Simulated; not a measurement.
# SiNH3ClO (SMILES [NH][SiH](O)Cl): U-r2SCAN0/def2-SVP

Aim: the energy change on altering one bond length of SiNH3ClO at U-r2SCAN0/def2-SVP, from 2 runs. 

The results are computed with an electronic-structure code.

127 further runs of the same task are left out: 1 that didn't finish, 126 set aside as unsound or not needed. Runs told in other sessions of the task aren't counted.

**1. The system as given**

SiNH3ClO: 7 atoms, total charge 0, spin state doublet. As SMILES, `[NH][SiH](O)Cl`. The coordinates come from a PBE0-D4/def2-TZVP relaxation. This is one conformer, not always the lowest.

Bond lengths: N1–Si2 1.738 Å, Si2–O3 1.624 Å, Si2–Cl4 2.056 Å, N1–H5 1.022 Å, Si2–H6 1.475 Å, O3–H7 0.960 Å. Angles: N1–Si2–O3 110.0°, N1–Si2–Cl4 103.5°, O3–Si2–Cl4 112.0°, N1–Si2–H6 116.4°, O3–Si2–H6 106.1°, Cl4–Si2–H6 109.1°, Si2–N1–H5 114.8°, Si2–O3–H7 118.0°.

**2. The energy at U-r2SCAN0/def2-SVP**

molecule.yaml

```yaml
crystal:
  periodic: [false, false, false]
  atoms:
    - {symbol: N, position_ang: [-0.309900, 1.111500, -0.879100]}
    - {symbol: Si, position_ang: [-0.073900, -0.114300, 0.330400]}
    - {symbol: O, position_ang: [1.465600, -0.630300, 0.304800]}
    - {symbol: Cl, position_ang: [-1.390000, -1.593900, -0.221000]}
    - {symbol: H, position_ang: [-1.151500, 1.677300, -0.756300]}
    - {symbol: H, position_ang: [-0.348600, 0.280200, 1.724700]}
    - {symbol: H, position_ang: [1.869600, -0.798400, -0.549200]}
basis:
  gaussian:
    orbitals: def2-SVP
magnetization:
  spin_polarized: true
  initial_magnetization: 1
hamiltonian:
  xc: {name: r2SCAN0}
accuracy: high
output:
  orbitals: {seedname: orbitals}
```

Run with:

```bash
$ dft run molecule.yaml --threads 1 --pin off --max-ram 3480MiB --events-out events.jsonl --progress --plain --runs-dir runs
```

Log:

```text
Warning: RAYON_NUM_THREADS=1 ignored (pool sized by the plan → 1); use --threads N
Functional definition: r2SCAN0
  name "r2SCAN0"
  parameter a = 0.25
  parameter k0 = 0.174
  parameter k1 = 0.065
  parameter a1 = 4.9479
  exchange = (1 - a)*r2scan_x(k0 = k0, k1 = k1, a1 = a1) + a*exact_x
  correlation = r2scan_c
1659 factors; integrals over basis functions are off by at most 4.1e-9 eV
mean field evaluation 1: about -23963.7107 eV, gradient 4.6e1 eV
mean field evaluation 2: about -23947.8682 eV, gradient 7.3e1 eV
mean field evaluation 4: about -23973.9985 eV, gradient 3.3e0 eV
mean field evaluation 8: about -23974.2444 eV, gradient 4.0e-1 eV
mean field evaluation 16: about -23974.2499 eV, gradient 1.8e-2 eV
mean field evaluation 32: about -23974.2499 eV, gradient 2.3e-7 eV
mean field -23974.24991747 eV, -881.0374341369 hartree, gradient 6.1e-8 eV, S^2 0.754657; 2 other end points of the search recorded, 0 dependent functions left out
reference -23974.24991868 eV, -881.0374341814 hartree; 25, 24 occupied and 54, 55 virtual orbitals, 1659 factors
Total energy: -23974.24991868 eV, -881.0374341814 hartree
```

Wall time 33 s (1 thread of Arm Neoverse V1, shared host); peak memory 0.49 GiB.

**3. The distorted shape, same level**

molecule.yaml

```yaml
crystal:
  periodic: [false, false, false]
  atoms:
    - {symbol: N, position_ang: [0.110918, 0.828588, -0.940503]}
    - {symbol: Si, position_ang: [0.346918, -0.397212, 0.268997]}
    - {symbol: O, position_ang: [1.886418, -0.913212, 0.243397]}
    - {symbol: Cl, position_ang: [-0.969182, -1.876812, -0.282403]}
    - {symbol: H, position_ang: [-1.151500, 1.677300, -0.756300]}
    - {symbol: H, position_ang: [0.072218, -0.002712, 1.663297]}
    - {symbol: H, position_ang: [2.290418, -1.081312, -0.610603]}
basis:
  gaussian: {orbitals: def2-SVP}
magnetization: {spin_polarized: true, initial_magnetization: 1}
hamiltonian: {xc: {name: r2SCAN0}}
accuracy: high
output: {orbitals: {seedname: orbitals}}
```

Run with:

```bash
$ dft run molecule.yaml --threads 1 --pin off --max-ram 3480MiB --events-out events.jsonl --progress --plain --runs-dir runs
```

Log (excerpt; [...] marks lines left out):

```text
Warning: RAYON_NUM_THREADS=1 ignored (pool sized by the plan → 1); use --threads N
[... 8 set-up lines as earlier in the session ...]
1660 factors; integrals over basis functions are off by at most 6.3e-9 eV
mean field evaluation 1: about -23965.2103 eV, gradient 3.9e1 eV
mean field evaluation 2: about -23956.0035 eV, gradient 5.9e1 eV
mean field evaluation 4: about -23971.7682 eV, gradient 1.7e0 eV
mean field evaluation 8: about -23971.9441 eV, gradient 4.6e-1 eV
mean field evaluation 16: about -23971.9528 eV, gradient 2.1e-2 eV
mean field evaluation 32: about -23971.9529 eV, gradient 1.1e-5 eV
mean field -23971.95287541 eV, -880.9530193979 hartree, gradient 9.0e-8 eV, S^2 0.777520; 4 other end points of the search recorded, 0 dependent functions left out
reference -23971.95287670 eV, -880.9530194453 hartree; 25, 24 occupied and 54, 55 virtual orbitals, 1660 factors
Total energy: -23971.95287670 eV, -880.9530194453 hartree
```

Wall time 44 s (1 thread of Arm Neoverse V1, shared host); peak memory 0.49 GiB.

**4. Outcome**

Level: U-r2SCAN0/def2-SVP.

| quantity | value |
| --- | --- |
| first shape: total energy | -881.03743 Eh |
| first shape: HOMO energy (highest over α and β) | -8.35 eV |
| first shape: LUMO energy (lowest over α and β) | -3.10 eV |
| first shape: ⟨S²⟩ | 0.755 |
| distorted shape: total energy | -880.95302 Eh |
| distorted shape: HOMO energy (highest over α and β) | -8.22 eV |
| distorted shape: LUMO energy (lowest over α and β) | -2.94 eV |
| distorted shape: ⟨S²⟩ | 0.778 |
| energy change with the N1–H5 bond stretched from 1.022 to 1.532 Å | 2.297 eV |

**Reading.** With the N1–H5 bond stretched from 1.022 to 1.532 Å the energy rises by 2.30 eV (222 kJ/mol). The first shape isn't relaxed at this level, so the change isn't measured from a minimum.
